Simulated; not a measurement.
# AlCl2F: a trial structure relaxed

Where does this trial cell of AlCl2F go when cell and atoms are let free?

Program: an electronic-structure code. Level of theory: DFT PBE, scalar-relativistic, plane waves, PAW. These are calculated values, not measurements.

## 1. The structure to begin with

It takes space group P-3m1 (No. 164, trigonal). The conventional cell has a = 3.680 Å, b = 3.680 Å, c = 6.410 Å, α = 90.00°, β = 90.00°, γ = 120.00°. Al (site symmetry -3m) has 6 Cl at 2.57 Å as nearest neighbours. Cl (site symmetry 3m) has 3 Al at 2.57 Å as nearest neighbours. Around F (site symmetry -3m) lie 6 Cl at 2.76 Å.

Coordinates:

```cif
data_structure
_symmetry_space_group_name_H-M 'P 1'
_symmetry_Int_Tables_number 1
_cell_length_a 3.6798
_cell_length_b 3.6798
_cell_length_c 6.4098
_cell_angle_alpha 90.000
_cell_angle_beta 90.000
_cell_angle_gamma 120.000
_cell_volume 75.17
loop_
_atom_site_label
_atom_site_type_symbol
_atom_site_fract_x
_atom_site_fract_y
_atom_site_fract_z
_atom_site_occupancy
Al1 Al 0.00000 0.00000 0.00000 1
Cl1 Cl 0.33333 0.66667 0.22470 1
Cl2 Cl 0.66667 0.33333 0.77530 1
F1 F 0.00000 0.00000 0.50000 1
```

A structure generator made this guess: species swapped into a database cell of LiCrS2 (P-3m1, No. 164), with F on the Li sites, Al on the Cr sites and Cl on the S sites. The dimensions are guesses.

## 2. A first look at the guess

File input.yaml:

```yaml
crystal:
  lattice:
    - [3.67980389, 0.0, 0.0]
    - [-1.83990194, 3.18680365, 0.0]
    - [0.0, 0.0, 6.40984344]
  atoms:
    - { symbol: Al, position: [0.0, 0.0, 0.0] }
    - { symbol: Cl, position: [0.33333333, 0.66666667, 0.2247] }
    - { symbol: Cl, position: [0.66666667, 0.33333333, 0.7753] }
    - { symbol: F, position: [0.0, 0.0, 0.5] }
basis:
  ecutwfc: 420
kpoints:
  mp_grid: { grid: [6, 6, 4] }
hamiltonian:
  xc: pbe
scf:
  occupations: { method: gaussian, width: 0.1 }
  lower_state_search: "off"
output:
  forces: true
  stress: true
  eigenvalues: true
```

The run is started by

```console
$ dft run input.yaml --threads 1 --pin off --max-ram 2560MiB --backend cpu --events-out ev --progress --plain --runs-dir out
```

Standard output (excerpt; [...] marks lines left out):

```text
[...]
SCF converged after 8 iterations
Free energy (F): -3505.969531 eV
[...]
E sigma→0 (E₀):  -3505.969531 eV
Fermi energy:    4.378141 eV
[...]
--- Forces (eV/Å), atoms counted from 1 ---
  atom   1  Al    -0.00000000     0.00000000    -0.00000000
  atom   2  Cl    -0.00000000    -0.00000000    -1.33114750
  atom   3  Cl     0.00000000     0.00000000     1.33114750
  atom   4  F      0.00000000     0.00000000     0.00000000
[...]
--- Stress (GPa, compression-positive) ---
       -7.260216      -0.000000      -0.000000
        0.000000      -7.260216      -0.000000
       -0.000000      -0.000000     -12.319837
  P = ⅓ Tr σ = -8.9468 GPa (-89.468 kbar)
--- Band table (eV; the first three rows and the last of 24) ---
  k-point 0: bands = ["-15.0476", "-12.5934", "-12.0121", "-2.3195", "0.3925", "0.3925", "0.5872", "0.5872", "0.6693", "3.5256", "3.8789", "3.8789", "4.7823", "7.4562", "8.7546", "8.7546"]
[...]
```

Run time: 0.71 s. Hardware: 1 thread of AMD EPYC 9R45 (Zen 5), shared host; peak memory 0.36 GiB.

From the probe: pressure -8.9 GPa, largest force 1.33 eV/Å, gap on this mesh 0.83 eV. A cheap, loose relaxation comes first.

[end of part 1 of 3]
